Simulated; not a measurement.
**Pd3S: a trial structure relaxed**

Aim: relax a trial structure of Pd3S and see where it ends.

Method: DFT PBE, scalar-relativistic, plane waves, PAW.

### Step 1. The starting structure

It takes space group P3m1 (No. 156, trigonal). The conventional cell has a = 4.089 Å, b = 4.089 Å, c = 4.603 Å, α = 90.00°, β = 90.00°, γ = 120.00°. Around Pd (site symmetry m) lie 4 Pd at 1.82 to 2.26 Å and 2 S at 2.20 Å. S (site symmetry 3m) has 6 Pd at 2.20 Å as nearest neighbours.

Structure file:

```cif
data_structure
_symmetry_space_group_name_H-M 'P3m1'
_symmetry_Int_Tables_number 156
_cell_length_a 4.0886
_cell_length_b 4.0886
_cell_length_c 4.6026
_cell_angle_alpha 90.000
_cell_angle_beta 90.000
_cell_angle_gamma 120.000
_cell_volume 66.63
loop_
_atom_site_label
_atom_site_type_symbol
_atom_site_symmetry_multiplicity
_atom_site_Wyckoff_symbol
_atom_site_fract_x
_atom_site_fract_y
_atom_site_fract_z
_atom_site_occupancy
Pd1 Pd 3 d 0.51795 0.48205 0.38032 1
S1 S 1 a 0.00000 0.00000 0.20761 1
```

Recipe of the guess: random cell by space group and Wyckoff sites (P3m1, No. 156). Lengths come from tabulated atomic sizes and are only a guess.

### Step 2. A first look at the guess

input.yaml

```yaml
crystal:
  lattice:
    - [4.08861602, 0.0, 0.0]
    - [-2.04430801, 3.54084534, 0.0]
    - [0.0, 0.0, 4.60258768]
  atoms:
    - { symbol: Pd, position: [0.51795046, 0.48204954, 0.38032372] }
    - { symbol: Pd, position: [0.51795046, 0.03590092, 0.38032372] }
    - { symbol: Pd, position: [0.96409908, 0.48204954, 0.38032372] }
    - { symbol: S, position: [0.0, 0.0, 0.20760903] }
basis:
  ecutwfc: 420
kpoints:
  mp_grid: { grid: [6, 6, 4] }
hamiltonian:
  xc: pbe
scf:
  occupations: { method: gaussian, width: 0.1 }
  lower_state_search: "off"
output:
  forces: true
  stress: true
  eigenvalues: true
```

Command:

```console
dft run input.yaml --threads 1 --pin off --max-ram 2560MiB --backend cpu --events-out ev --progress --plain --runs-dir out
```

The session goes on with these runs: spin check on a coarse mesh; a loose first relaxation; final relaxation.

Before running it: what results should come out? Wanted: conventional cell; volume; energy over the elements; gap on the mesh.

**Answer**, as computed:

```
                              quantity                                                                       value
symmetry at the end (tolerance 0.05 Å)                                                space group P6/mmm (No. 191)
                     conventional cell  a = 5.274 Å, b = 5.274 Å, c = 2.717 Å, α = 90.00°, β = 90.00°, γ = 120.00°
                                volume                                                               16.36 Å³/atom
              energy over the elements                                                               +0.23 eV/atom
                       gap on the mesh                                                                none (metal)
```

What this shows: The symmetry goes from space group P3m1 (No. 156) to space group P6/mmm (No. 191), and the volume per atom shrinks by 1.8 % from the first guess. The formation energy is positive, so the separate elements lie lower. No finished test with a distortion of lower symmetry is shown, so the end may be a saddle point. Where forces pass 15 eV/Å atoms stand far too close, the PAW spheres overlap strongly and those numbers are rough. Other magnetic orders were not searched.

Counted by bands, a gap of 0.04 eV stays open on the mesh in one run that reads as metallic: the smearing reaches across it.

Wall-clock times with 4 atoms in the input, where recorded: PBE single point (3 runs), 6.6 to 26 s each; PBE cell relaxation (3 runs), 14 s to 2.3 min each. They ran on one thread of Intel Xeon Platinum 8259CL (Skylake/Cascade Lake). Each time covers all that its run computed. The hosts were shared, and the program was a development build.
